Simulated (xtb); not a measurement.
# GFN1-xTB run of CH3AlClFSSi (SMILES F[SiH]1C[S][Al]1[Cl])

Aim: vibrational wavenumbers of CH3AlClFSSi. 

The calculation is run with xtb 6.7.1.

7 further runs of the same task are left out: 7 set aside as unsound or not needed.

**1. Starting point**

The species is CH3AlClFSSi (9 atoms), meant as a singlet with charge 0. SMILES: `F[SiH]1C[S][Al]1[Cl]`. The shape was relaxed beforehand at GFN1-xTB.

Bond lengths: F1–Si2 1.603 Å, Si2–C3 1.956 Å, C3–S4 1.850 Å, Si2–Al5 2.378 Å, S4–Al5 2.195 Å, Al5–Cl6 2.121 Å, Si2–H7 1.476 Å, C3–H8 1.094 Å, C3–H9 1.093 Å. Some angles: F1–Si2–C3 114.4°, F1–Si2–Al5 134.9°, C3–Si2–Al5 81.6°, Si2–C3–S4 104.3°, C3–S4–Al5 89.1°, Si2–Al5–S4 82.1°, Si2–Al5–Cl6 152.8°, S4–Al5–Cl6 121.7°, F1–Si2–H7 101.1°, C3–Si2–H7 107.3°.

**2. The harmonic vibrations at GFN1-xTB**

Contents of input.inp:

```
$hess
   step=0.001
$end
```

Contents of start.xyz:

```xyz
9

F      1.20379000    -1.82954500    -1.36063000
Si     0.81438300    -0.44383700    -0.65514300
C     -0.10618800    -0.64190700     1.05874600
S     -1.20294200     0.84437400     1.16296500
Al    -0.88560100     1.18691300    -0.98130900
Cl    -1.73157600     2.85506500    -1.98166100
H      2.15034800     0.11858300    -0.37443700
H      0.56856800    -0.60146200     1.91886600
H     -0.72218200    -1.53428500     1.19560300
```

Launch:

```bash
$ xtb start.xyz -I input.inp --gfn 1 --chrg 0 --hess --parallel 1 > start.out
```

What it wrote:

```text
* xtb version 6.7.1
[...]
          :  # basis functions                  54          :
[...]
          :  # electrons                        34          :
[...]
          :  Hamiltonian                  GFN1-xTB          :
[...]
          :  net charge                          0          :
          :  unpaired electrons                  0          :
[...]
   *** convergence criteria satisfied after 11 iterations ***
[...]
         ::                     SUMMARY                     ::
         :::::::::::::::::::::::::::::::::::::::::::::::::::::
         :: total energy             -20.148868325217 Eh    ::
         :: gradient norm              0.000053257809 Eh/a0 ::
         :: HOMO-LUMO gap              3.880748009782 eV    ::
         ::.................................................::
         :: SCC energy               -20.233210512936 Eh    ::
         :: -> electrostatic           0.017734176901 Eh    ::
         :: repulsion energy           0.088584765926 Eh    ::
         :: dispersion energy         -0.004242578208 Eh    ::
         :: halogen bond corr.         0.000000000000 Eh    ::
         :: add. restraining           0.000000000000 Eh    ::
         :: total charge               0.000000000000 e     ::
         :::::::::::::::::::::::::::::::::::::::::::::::::::::
[...]
        17        2.0000           -0.3992095             -10.8630 (HOMO)
        18                         -0.2565946              -6.9823 (LUMO)
[...]
 projected vibrational frequencies (cm⁻¹)
eigval :       -0.00    -0.00    -0.00    -0.00     0.00     0.00
Molecule has no symmetry elements
It seems to be the C1 point group
eigval :       43.18    62.96    93.37   146.60   203.32   239.46
eigval :      302.95   445.31   546.69   553.80   601.20   670.80
eigval :      695.58   708.17   793.03  1008.63  1090.90  1423.31
eigval :     2019.71  2986.03  3001.78
 reduced masses (amu)
[...]
         ::                  THERMODYNAMIC                  ::
         :::::::::::::::::::::::::::::::::::::::::::::::::::::
         :: total free energy         -20.143928111883 Eh   ::
         ::.................................................::
         :: total energy              -20.148868325219 Eh   ::
         :: zero point energy           0.040179513462 Eh   ::
         :: G(RRHO) w/o ZPVE           -0.035239300125 Eh   ::
         :: G(RRHO) contrib.            0.004940213336 Eh   ::
         :::::::::::::::::::::::::::::::::::::::::::::::::::::
[...]
          | TOTAL ENERGY              -20.148868325219 Eh   |
          | TOTAL ENTHALPY            -20.099080230456 Eh   |
          | TOTAL FREE ENERGY         -20.143928111883 Eh   |
          | GRADIENT NORM               0.000053183968 Eh/α |
[...]
```

Standard error:

```text
normal termination of xtb
```

It also wrote vibspectrum:

```text
$vibrational spectrum
#  mode     symmetry     wave number   IR intensity    selection rules
#                         cm**(-1)      (km*mol⁻¹)        IR
     1                      -0.00         0.00000          -
     2                      -0.00         0.00000          -
     3                      -0.00         0.00000          -
     4                      -0.00         0.00000          -
     5                       0.00         0.00000          -
     6                       0.00         0.00000          -
     7        a             43.18        20.08252         YES
     8        a             62.96         8.57353         YES
     9        a             93.37        15.24612         YES
    10        a            146.60        20.38108         YES
    11        a            203.32         4.03622         YES
    12        a            239.46         1.01442         YES
    13        a            302.95        58.19687         YES
    14        a            445.31       215.19091         YES
    15        a            546.69       292.09293         YES
    16        a            553.80        75.51007         YES
    17        a            601.20       118.67223         YES
    18        a            670.80       211.04067         YES
    19        a            695.58       152.60322         YES
    20        a            708.17        33.07332         YES
    21        a            793.03       253.98781         YES
    22        a           1008.63         7.34049         YES
    23        a           1090.90        21.52428         YES
    24        a           1423.31         5.85366         YES
    25        a           2019.71       401.72414         YES
    26        a           2986.03        23.99948         YES
    27        a           3001.78        16.67246         YES
$end
```

Run time: 0.5 s. Hardware: 1 thread of Intel Xeon 6975P-C (Granite Rapids), shared host.

**3. Results**

Level: GFN1-xTB.

```
                   quantity          value
               total energy   -20.14887 Eh
              dipole moment         2.92 D
                HOMO energy      -10.86 eV
                LUMO energy       -6.98 eV
              HOMO–LUMO gap        3.88 eV
          dispersion energy  -11.14 kJ/mol
 lowest harmonic wavenumber        43 cm⁻¹
highest harmonic wavenumber      3002 cm⁻¹
          zero-point energy   105.5 kJ/mol
```

**Reading.** All 21 modes are real, so the shape is a minimum at this level. Mulliken charges run from -0.22 on F1 to +0.40 on Si2.
